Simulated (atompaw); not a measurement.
# A PAW (atompaw) potential for Se, from input to tests

Aim: build the potential from the settings below, then test how well it stands in for the atom: scattering, ghost states and the plane-wave cutoff that it needs.

Program: atompaw 4.2.0.5. Reference atom: LDA (PW92), scalar-relativistic, spherical and spin-unpolarised. All values are calculated.

**1. Settings**

The settings as typed:

```
element                 : selenium (Se, Z = 34)
type                    : PAW
frozen core             : [Ar] 3d10
valence charge          : 6
reference configuration : 4s2 4p4
partial waves           : 4s (bound): rc 1.45 bohr; 4s channel at 1.3 Ry: rc 1.45 bohr; 4p (bound): rc 1.60 bohr; 4p channel at 0.05 Ry: rc 1.60 bohr; 4d channel at 0.45 Ry: rc 1.60 bohr; 4d channel at 3.15 Ry: rc 1.60 bohr
local potential         : troulliermartins scheme with l = 3 at -0.5 Ry, radius 1.10 bohr
core correction         : smooth core density matched at 1.50 bohr
augmentation charge     : besselshape compensation charge, radius 1.50 bohr; PAW radius 1.60 bohr; waves and projectors: custom rrkj vanderbiltortho
```

The outer shells as boxes (Hund's rule for the drawing; the calculation is spin-unpolarised):

```
[Ar] core
3d [↑↓][↑↓][↑↓][↑↓][↑↓]
4s [↑↓]
4p [↑↓][↑ ][↑ ]
```

An earlier all-electron run gives the scale for the radii.

All-electron outer shells of the reference configuration (LDA (PW92), scalar-relativistic, ld1.x):

```csv
shell,level (eV),outermost node (bohr),outermost maximum (bohr)
3p,-152.70,0.21,0.50
3d,-53.39,–,0.45
4s,-17.48,0.70,1.51
4p,-6.66,0.74,1.80
```

**2. Generating the potential**

The input, Se.input:

```
Se 34
LDA-PW scalarrelativistic loggrid 1500 logderivrange -3 5 201
4 4 3 0 0 0
4 1 4
0 0 0
c
c
c
v
c
c
v
c
2
1.60 1.50 1.10 1.50
y
1.3
n
y
0.05
n
y
0.45
y
3.15
n
custom rrkj vanderbiltortho besselshape
3 -0.5 troulliermartins
1.45
1.45
1.60
1.60
1.60
1.60
PWSCFOUT
UPFDX 0.0125d0 UPFXMIN -7.d0 UPFZMESH 34.d0
END
```

Launch:

```bash
$ atompaw < Se.input > Se.log
```

What the program wrote to the file Se (summary file):

```text
 Completed calculations for Se (AE)

 Exchange-correlation type: LDA, Perdew-Wang correlation

 Radial integration grid is logarithmic 
 r0 =   2.4881001E-04 h =   8.4595402E-03   n =      1500 rmax =   8.0000000E+01

 Scalar relativistic calculation

 AEatom converged in  36 iterations
   nz     =  34.00
   delta  =       3.543481831819E-17

 All Electron Orbital energies:         
  n  l      occupancy      energy
  1  0      2.0000000E+00 -9.1753232E+02
  2  0      2.0000000E+00 -1.1794370E+02
  3  0      2.0000000E+00 -1.5630589E+01
  4  0      2.0000000E+00 -1.2849912E+00
  2  1      6.0000000E+00 -1.0384749E+02
  3  1      6.0000000E+00 -1.1223424E+01
  4  1      4.0000000E+00 -4.8916238E-01
  3  2      1.0000000E+01 -3.9239043E+00

 Total energy
   Total                    :    -4853.57871775206331

 ---
 Completed calculations for Se (SC)

 Exchange-correlation type: LDA, Perdew-Wang correlation

 Radial integration grid is logarithmic 
 r0 =   2.4881001E-04 h =   8.4595402E-03   n =      1500 rmax =   8.0000000E+01

 Scalar relativistic calculation

 SCatom converged in   1 iterations
   nz     =  34.00
   delta  =       2.519253383170E-18

 Valence Electron Orbital energies:         
  n  l      occupancy      energy
   4  0      2.0000000E+00 -1.2849912E+00
   4  1      4.0000000E+00 -4.8916238E-01

 Total energy
   Total                    :    -4853.57871775312833
   Valence                  :     -182.59081946705979

 PAW parameters: 
       lmax =            2
         rc =    1.6057119502529009     
        irc =         1038
   rc_shape =    1.5006225717043209     
    rc_vloc =    1.1065837804189553     
    rc_core =    1.5006225717043209     
   Vloc: Norm-conserving Troullier-Martins with l= 3;e=  -5.0000E-01
   Projector type: RRKJ pseudization + Vanderbilt ortho.
   Bessel compensation charge shape zeroed at   1.5006E+00

 Number of basis functions     6
 No.   n  nodes  l      Energy         Cp coeff         Occ
  1    4    3    0   -0.1284991E+01  0.6261451E+02  0.2000000E+01
  2  999    4    0    0.1300000E+01  0.8144010E+01  0.0000000E+00
  3    4    2    1   -0.4891624E+00  0.1705657E+04  0.4000000E+01
  4  999    3    1    0.5000000E-01  0.6522354E+03  0.0000000E+00
  5  999    1    2    0.4500000E+00  0.4464086E+02  0.0000000E+00
  6  999    2    2    0.3150000E+01  0.1886222E+02  0.0000000E+00

 Eigenvalues of overlap operator (in the basis of projectors):
    1        2.70446393E-01
    2        9.63187860E-01
    3        1.64525189E+00
    4        3.72709465E+02
    5        8.91150629E+03
    6        9.40043759E+03

 Orbital leakage outside PAW augmentation regions
   orb  is_core?  %out_of_sphere
   1 0    T           0.00
   2 0    T           0.00
   3 0    T           0.06
   4 0    F          56.42
   2 1    T           0.00
   3 1    T           0.15
   4 1    F          75.94
   3 2    T           1.21

 Summary of PAW energies
   Total valence energy     :   -182.59083763224334
   Smooth energy            :     27.06918833360747
   One center               :   -209.66002596585082
   Smooth kinetic           :      6.22400045764273
   Vloc energy              :     -2.28233474070742
   Smooth exch-corr         :     -6.83057378901559
   One-center xc            :   -162.32745326494418
```

Wall time 14 s (1 thread of Intel Xeon Platinum 8259CL at 2.50GHz, shared host).

Partial waves on a coarse radial grid (AE all-electron, PS pseudo):

| r (bohr) | 4s AE | 4s PS | 4p AE | 4p PS |
| --- | --- | --- | --- | --- |
| 0.062 | 0.0320 | 0.0265 | 0.1520 | 0.0024 |
| 0.123 | 0.2502 | 0.0531 | 0.1799 | 0.0096 |
| 0.185 | 0.1630 | 0.0814 | 0.0596 | 0.0215 |
| 0.246 | -0.0508 | 0.1108 | -0.0950 | 0.0376 |
| 0.308 | -0.2508 | 0.1429 | -0.2218 | 0.0582 |
| 0.369 | -0.3713 | 0.1768 | -0.2940 | 0.0822 |
| 0.431 | -0.4084 | 0.2140 | -0.3148 | 0.1101 |
| 0.492 | -0.3756 | 0.2532 | -0.2934 | 0.1405 |
| 0.554 | -0.2926 | 0.2956 | -0.2412 | 0.1740 |
| 0.615 | -0.1811 | 0.3396 | -0.1705 | 0.2089 |
| 0.677 | -0.0529 | 0.3863 | -0.0876 | 0.2460 |
| 0.738 | 0.0771 | 0.4337 | -0.0014 | 0.2835 |
| 0.800 | 0.2052 | 0.4826 | 0.0863 | 0.3222 |
| 0.862 | 0.3244 | 0.5315 | 0.1711 | 0.3610 |
| 0.923 | 0.4300 | 0.5788 | 0.2496 | 0.3987 |
| 0.985 | 0.5242 | 0.6252 | 0.3231 | 0.4363 |
| 1.046 | 0.6033 | 0.6683 | 0.3887 | 0.4722 |
| 1.108 | 0.6702 | 0.7087 | 0.4482 | 0.5070 |
| 1.169 | 0.7235 | 0.7442 | 0.4998 | 0.5395 |
| 1.231 | 0.7658 | 0.7753 | 0.5453 | 0.5703 |
| 1.292 | 0.7969 | 0.8003 | 0.5836 | 0.5982 |
| 1.354 | 0.8188 | 0.8195 | 0.6163 | 0.6238 |
| 1.415 | 0.8319 | 0.8320 | 0.6429 | 0.6461 |
| 1.477 | 0.8378 | 0.8378 | 0.6646 | 0.6656 |
| 1.538 | 0.8372 | 0.8372 | 0.6813 | 0.6814 |
| 1.600 | 0.8312 | 0.8312 | 0.6939 | 0.6939 |

**3. Does it scatter like the atom?**

Taken from the files of the generation run. The phase is arctan(r·u′/u) with u = r·R, unwrapped, with energies in Ry. A pole is an energy at which the radial function vanishes at the test radius. The pseudo phase is shifted by a multiple of π to meet the all-electron one at the reference energy. Levels narrower than the energy grid can be missing from the poles. The last column is the largest difference on the grid between −1 and +1 Ry.

```tsv
channel	radius (bohr)	reference (Ry)	poles AE	poles PS	window around the reference with phases within 0.05 rad (Ry)	largest difference near zero (rad)
s	1.61	-1.28	4.22	4.21	the whole range	0.000
p	1.61	-0.49	none	4.09	below 3.9	0.000
d	1.61	0.45	none	-2.34	above -2.0	0.003
```

Phases (rad) along the scan:

| E (Ry) | d AE | d PS | p AE | p PS |
| --- | --- | --- | --- | --- |
| -3.00 | 1.359 | 4.321 | 1.105 | 1.105 |
| -2.52 | 1.313 | 3.455 | 1.047 | 1.046 |
| -2.04 | 1.278 | 1.341 | 0.968 | 0.967 |
| -1.56 | 1.244 | 1.261 | 0.856 | 0.855 |
| -1.08 | 1.209 | 1.214 | 0.690 | 0.690 |
| -0.60 | 1.167 | 1.169 | 0.437 | 0.437 |
| -0.12 | 1.117 | 1.117 | 0.071 | 0.071 |
| 0.36 | 1.053 | 1.053 | -0.355 | -0.355 |
| 0.84 | 0.967 | 0.967 | -0.717 | -0.718 |
| 1.32 | 0.847 | 0.847 | -0.967 | -0.968 |
| 1.80 | 0.669 | 0.669 | -1.131 | -1.133 |
| 2.28 | 0.401 | 0.401 | -1.243 | -1.246 |
| 2.76 | 0.024 | 0.024 | -1.323 | -1.328 |
| 3.24 | -0.395 | -0.395 | -1.382 | -1.392 |
| 3.72 | -0.739 | -0.739 | -1.429 | -1.454 |
| 4.20 | -0.975 | -0.973 | -1.466 | -1.898 |
| 4.68 | -1.131 | -1.128 | -1.497 | -4.588 |

**4. Cutoff and ghost test in a Bessel basis**

A separate test, outside the generator: the pseudo-atom's Hamiltonian at the reference potential is diagonalised in spherical Bessel functions j_l(qr) that vanish at 20 bohr, with q² up to the cutoff.

All-electron valence levels (Ry): 4s -1.2850, 4p -0.4892. The lowest levels of each channel (Ry) by cutoff; the last column sums, over occupied levels, occupation times the distance from the level at 400 Ry. A positive value at high cutoff is not a bound level.

| cutoff (Ry) | s #1 | s #2 | p #1 | d #1 | f #1 | Σ f·Δε (mRy) |
| --- | --- | --- | --- | --- | --- | --- |
| 8 | -1.2564 | -0.0315 | -0.4853 | 0.0677 | 0.1162 | 72.9 |
| 10 | -1.2660 | -0.0321 | -0.4885 | 0.0677 | 0.1162 | 41.1 |
| 15 | -1.2795 | -0.0329 | -0.4890 | 0.0677 | 0.1162 | 12.2 |
| 18 | -1.2835 | -0.0332 | -0.4890 | 0.0677 | 0.1162 | 4.0 |
| 25 | -1.2860 | -0.0339 | -0.4891 | 0.0677 | 0.1162 | 2.3 |
| 30 | -2.5565 | -1.2836 | -0.4891 | 0.0677 | 0.1162 | 3.5 |
| 35 | -4.8575 | -1.2848 | -0.4892 | -0.8092 | 0.1162 | 0.9 |
| 40 | -6.6381 | -1.2850 | -0.4892 | -1.5275 | 0.1162 | 0.4 |
| 45 | -7.5449 | -1.2850 | -0.4892 | -1.8068 | 0.1162 | 0.3 |
| 400 | -9.9100 | -1.2851 | -0.4892 | -2.4301 | 0.1162 | 0.0 |

The sum stays within 10 mRy from 18 Ry and within 1 mRy from 35 Ry. The sum leaves out empty levels, which can need more. Ghost test: ghost states, bound below the all-electron valence or empty levels of the same l: s at -134.8 eV, d at -33.1 eV.

**5. Summary of results**

| quantity | value |
| --- | --- |
| cutoffs for 10 and 1 mRy, occupied levels | 18 Ry and 35 Ry |
| bound ghosts | s at -134.83 eV, d at -33.06 eV |
| largest phase difference near zero energy, channels read | 0.003 rad |
| lowest eigenvalue of the overlap (Bessel basis) | 0.381 (s) |
| share of valence orbitals outside the PAW sphere | 4s 56 %, 4p 76 % |
| UPF file | written |

What this shows: A bound ghost (s, d) makes it unfit for use: electrons can fall into a state that the atom doesn't have. By its cutoff, 18 Ry for the looser tolerance, it is soft on the atom at that tolerance. The slowest occupied level is 4s: taken alone it needs 35 Ry to come within 1 mRy, against 10 Ry for 4p. Near zero energy the phases of the channels with partial waves agree within 0.003 rad. 
